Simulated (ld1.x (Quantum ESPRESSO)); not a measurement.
# Pseudopotential generation for terbium: TM, LDA (PW92)

Task: generate the file, and judge it by its errors in other configurations, its logarithmic derivatives, its ghosts and its cutoff.

Program: ld1.x (Quantum ESPRESSO) 7.5. Reference atom: LDA (PW92), scalar-relativistic, spherical and spin-unpolarised. All values are calculated.

## (1) Settings

The settings as typed:

```json
{
 "element": "terbium (Tb, Z = 65)",
 "type": "norm-conserving Troullier–Martins (Kleinman–Bylander form)",
 "frozen core": "[Kr] 4d10",
 "valence charge": "19",
 "reference configuration": "4f9 5s2 5p6 5d0 6s0 6p0 (charge +2)",
 "partial waves": "5p (bound): rc 1.35 bohr; 5d (bound, empty): rc 2.10 bohr; 4f (bound): rc 0.90 bohr; 5s (bound): rc 1.85 bohr",
 "local potential": "the s channel",
 "core correction": "a·sin(br)/r model core inside 0.70 bohr"
}
```

The outer shells as boxes (Hund's rule for the drawing; the calculation is spin-unpolarised):

```
[Kr] core
4d [↑↓][↑↓][↑↓][↑↓][↑↓]
4f [↑↓][↑↓][↑ ][↑ ][↑ ][↑ ][↑ ]
5s [↑↓]
5p [↑↓][↑↓][↑↓]
5d [  ][  ][  ][  ][  ]
6s [  ]
6p [  ][  ][  ]
```

The nodes and maxima of the atom's own shells, from an earlier all-electron run, set the scale for the radii.

All-electron outer shells of the reference configuration (LDA (PW92), scalar-relativistic, ld1.x):

```csv
shell,level (eV),outermost node (bohr),outermost maximum (bohr)
4p,-293.62,0.28,0.53
4d,-160.65,0.26,0.55
5s,-61.67,0.64,1.18
5p,-38.91,0.69,1.35
4f,-17.13,–,0.56
6s,-14.34,1.58,3.04
5d,-13.76,0.78,1.97
6p,-9.91,1.88,3.76
```

## (2) Generating the potential

The input, Tb.in:

```
 &input
   title='Tb', zed=65., rel=1, dft='PW', iswitch=3,
   config='[Xe] 4f9 5d0 6s0 6p0',
   nld=4, rlderiv=2.30, eminld=-7.0, emaxld=5.0, deld=0.02
 /
 &inputp
   pseudotype=2, tm=.true., lloc=0,
   nlcc=.true., rcore=0.70,
   file_pseudopw='Tb.UPF', file_wfcaegen='ae.wfc', file_wfcncgen='nc.wfc', file_beta='beta', file_chi='chi'
 /
4
5P  2  1   6.00   0.00  1.35  1.35  0.0
5D  3  2   0.00   0.00  2.10  2.10  0.0
4F  4  3   9.00   0.00  0.90  0.90  0.0
5S  1  0   2.00   0.00  1.85  1.85  0.0
 &test
   configts(1)='4f9 5s2 5p6 5d0 6s0 6p0'
 /
```

Run with:

```bash
$ ld1.x < Tb.in > Tb.out
```

Output in Tb.out (without the banner and most projector matrices):

```text
     Program LD1 v.7.5
     --------------------------- All-electron run ----------------------------

     Tb
     scalar relativistic calculation

     atomic number is 65.00
     dft =PW   lsd =0 sic =0 latt =0  beta=0.20 tr2=1.0E-14
     Exchange-correlation= PW
                           (   1   4   0   0   0   0   0)
     mesh =1263 r(mesh) =  99.54529 a.u. xmin = -7.00 dx = 0.01250
     1 Ry =  13.60569312 eV, c = 137.03599908

     n l     nl                  e(Ry)          e(Ha)          e(eV)
     1 0     1S 1( 2.00)     -3809.2745     -1904.6373    -51827.8199
     2 0     2S 1( 2.00)      -632.3869      -316.1934     -8604.0619
     2 1     2P 1( 6.00)      -562.2763      -281.1381     -7650.1581
     3 0     3S 1( 2.00)      -141.0071       -70.5036     -1918.4996
     3 1     3P 1( 6.00)      -119.3871       -59.6935     -1624.3438
     4 0     4S 1( 2.00)       -28.7020       -14.3510      -390.5104
     4 1     4P 1( 6.00)       -21.5810       -10.7905      -293.6251
     3 2     3D 1(10.00)       -91.1612       -45.5806     -1240.3113
     5 0     5S 1( 2.00)        -4.5329        -2.2665       -61.6736
     5 1     5P 1( 6.00)        -2.8600        -1.4300       -38.9118
     4 2     4D 1(10.00)       -11.8075        -5.9038      -160.6498
     4 3     4F 1( 9.00)        -1.2589        -0.6294       -17.1280
     5 2     5D 1( 0.00)        -1.0113        -0.5057       -13.7597
     6 0     6S 1( 0.00)        -1.0537        -0.5269       -14.3366
     6 1     6P 1( 0.00)        -0.7286        -0.3643        -9.9125

     final scf error:  6.4E-15 reached in  25 iterations

     Etot =  -23401.101271 Ry,  -11700.550635 Ha, -318388.202628 eV

     Ekin =   25182.682690 Ry,   12591.341345 Ha,  342627.852689 eV
     Encl =  -57141.857167 Ry,  -28570.928583 Ha, -777454.573088 eV
     Eh   =    9053.729206 Ry,    4526.864603 Ha,  123182.261199 eV
     Exc  =    -495.656000 Ry,    -247.828000 Ha,   -6743.743428 eV

     normalization and overlap integrals

     s(1S/1S) =  1.000000  <r> =   0.0215  <r2> =    0.0006  r(max) =   0.0136
     s(2S/2S) =  1.000000  <r> =   0.0916  <r2> =    0.0099  r(max) =   0.0772
     s(2P/2P) =  1.000000  <r> =   0.0809  <r2> =    0.0080  r(max) =   0.0632
     s(3S/3S) =  1.000000  <r> =   0.2396  <r2> =    0.0656  r(max) =   0.2205
     s(3P/3P) =  1.000000  <r> =   0.2383  <r2> =    0.0658  r(max) =   0.2150
     s(4S/4S) =  1.000000  <r> =   0.5418  <r2> =    0.3315  r(max) =   0.5031
     s(4P/4P) =  1.000000  <r> =   0.5741  <r2> =    0.3751  r(max) =   0.5289
     s(3D/3D) =  1.000000  <r> =   0.2166  <r2> =    0.0551  r(max) =   0.1761
     s(5S/5S) =  1.000000  <r> =   1.3240  <r2> =    1.9743  r(max) =   1.1772
     s(5P/5P) =  1.000000  <r> =   1.5608  <r2> =    2.7683  r(max) =   1.3507
     s(4D/4D) =  1.000000  <r> =   0.6243  <r2> =    0.4527  r(max) =   0.5491
     s(4F/4F) =  1.000000  <r> =   0.8921  <r2> =    1.0793  r(max) =   0.5561
     s(5D/5D) =  1.000000  <r> =   2.4531  <r2> =    7.0313  r(max) =   1.9652
     s(6S/6S) =  1.000000  <r> =   3.3790  <r2> =   12.7731  r(max) =   3.0438
     s(6P/6P) =  1.000000  <r> =   4.1884  <r2> =   19.7034  r(max) =   3.7645

     ------------------------ End of All-electron run ------------------------

     --------------------- Generating NC pseudopotential ---------------------

      Generating local pot.: lloc=0, matching radius rcloc =   1.8500

      Computing core charge for nlcc:

       r > 0.71 : true rho core
       r < 0.71 : rho core = a sin(br)/r    a=  65.53  b=   3.61

      Integrated core pseudo-charge :  18.46

      Wfc   5P  rcut= 1.351  Using Troullier-Martins method

      Wfc   5D  rcut= 2.118  Using Troullier-Martins method

      Wfc   4F  rcut= 0.905  Using Troullier-Martins method

     ------------------- End of pseudopotential generation -------------------

     [... the all-electron block is printed once more ...]


     Computing logarithmic derivative in   2.29764
     Computing logarithmic derivative in   2.29764
     Computing the partial wave expansion
       no projector for channel:   0
     R is outside the sphere for l=    1 j= 0.00
     R is outside the sphere for l=    2 j= 0.00
     R is outside the sphere for l=    3 j= 0.00

     ---------------------- Testing the pseudopotential ----------------------

     Tb
     scalar relativistic calculation

     atomic number is 65.00   valence charge is 19.00
     dft =PW   lsd =0 sic =0 latt =0  beta=0.20 tr2=1.0E-14
     mesh =1263 r(mesh) =  99.54529 xmin = -7.00 dx = 0.01250

     n l     nl             e AE (Ry)        e PS (Ry)    De AE-PS (Ry)
     4 3     4F   1( 9.00)       -1.25888       -1.25871       -0.00018
     1 0     5S   1( 2.00)       -4.53293       -4.53293        0.00000
     2 1     5P   1( 6.00)       -2.85997       -2.85998        0.00001
     3 2     5D   1( 0.00)       -1.01132       -1.01132       -0.00000
     2 0     6S   1( 0.00)       -1.05372       -1.11055        0.05683  !
     3 1     6P   1( 0.00)       -0.72856       -0.73108        0.00252

     eps = 2.4E-15  iter = 18

     Etot =  -23401.101271 Ry,  -11700.550635 Ha, -318388.202628 eV
     Etotps =  -311.458527 Ry,    -155.729263 Ha,   -4237.609134 eV

     Ekin =     332.392368 Ry,     166.196184 Ha,    4522.428552 eV
     Encl =    -493.067382 Ry,    -246.533691 Ha,   -6708.523483 eV
     Ehrt =     223.868453 Ry,     111.934226 Ha,    3045.885468 eV
     Ecxc =     -93.390146 Ry,     -46.695073 Ha,   -1270.637661 eV
     (Ecc =     -54.397225 Ry,     -27.198612 Ha,    -740.111950 eV)
     Epseu=    -281.261820 Ry,    -140.630910 Ha,   -3826.762010 eV

     ---------------------- End of pseudopotential test ----------------------
```

Wall time 3.6 s (1 thread, shared host). This counts the later configuration tests of the new file too.

All-electron and pseudo partial waves u(r) = r·R(r), from the program's wave files:

| r (bohr) | 5p AE | 5p PS | 4f AE | 4f PS |
| --- | --- | --- | --- | --- |
| 0.105 | 0.0804 | 0.0075 | 0.0921 | 0.0172 |
| 0.210 | 0.2533 | 0.0303 | 0.4366 | 0.2051 |
| 0.315 | -0.1857 | 0.0694 | 0.7834 | 0.6336 |
| 0.420 | -0.4540 | 0.1263 | 0.9911 | 1.0237 |
| 0.525 | -0.4030 | 0.2028 | 1.0646 | 1.1515 |
| 0.630 | -0.1636 | 0.2996 | 1.0520 | 1.0963 |
| 0.735 | 0.1305 | 0.4149 | 0.9941 | 1.0019 |
| 0.840 | 0.4015 | 0.5425 | 0.9167 | 0.9168 |
| 0.945 | 0.6166 | 0.6704 | 0.8337 | 0.8337 |
| 1.050 | 0.7691 | 0.7830 | 0.7525 | 0.7525 |
| 1.155 | 0.8639 | 0.8657 | 0.6764 | 0.6764 |
| 1.260 | 0.9112 | 0.9113 | 0.6070 | 0.6070 |
| 1.365 | 0.9217 | 0.9217 | 0.5444 | 0.5444 |
| 1.470 | 0.9050 | 0.9050 | 0.4884 | 0.4884 |
| 1.575 | 0.8693 | 0.8693 | 0.4386 | 0.4386 |
| 1.680 | 0.8211 | 0.8211 | 0.3943 | 0.3943 |
| 1.785 | 0.7655 | 0.7655 | 0.3549 | 0.3549 |
| 1.890 | 0.7062 | 0.7062 | 0.3198 | 0.3198 |
| 1.995 | 0.6459 | 0.6459 | 0.2885 | 0.2885 |
| 2.100 | 0.5864 | 0.5864 | 0.2606 | 0.2606 |
| 2.205 | 0.5292 | 0.5292 | 0.2356 | 0.2356 |
| 2.310 | 0.4750 | 0.4750 | 0.2132 | 0.2132 |
| 2.415 | 0.4245 | 0.4245 | 0.1930 | 0.1930 |
| 2.520 | 0.3778 | 0.3778 | 0.1748 | 0.1748 |
| 2.625 | 0.3350 | 0.3350 | 0.1585 | 0.1585 |
| 2.730 | 0.2962 | 0.2962 | 0.1437 | 0.1437 |

(Part 1 of 2 ends here.)
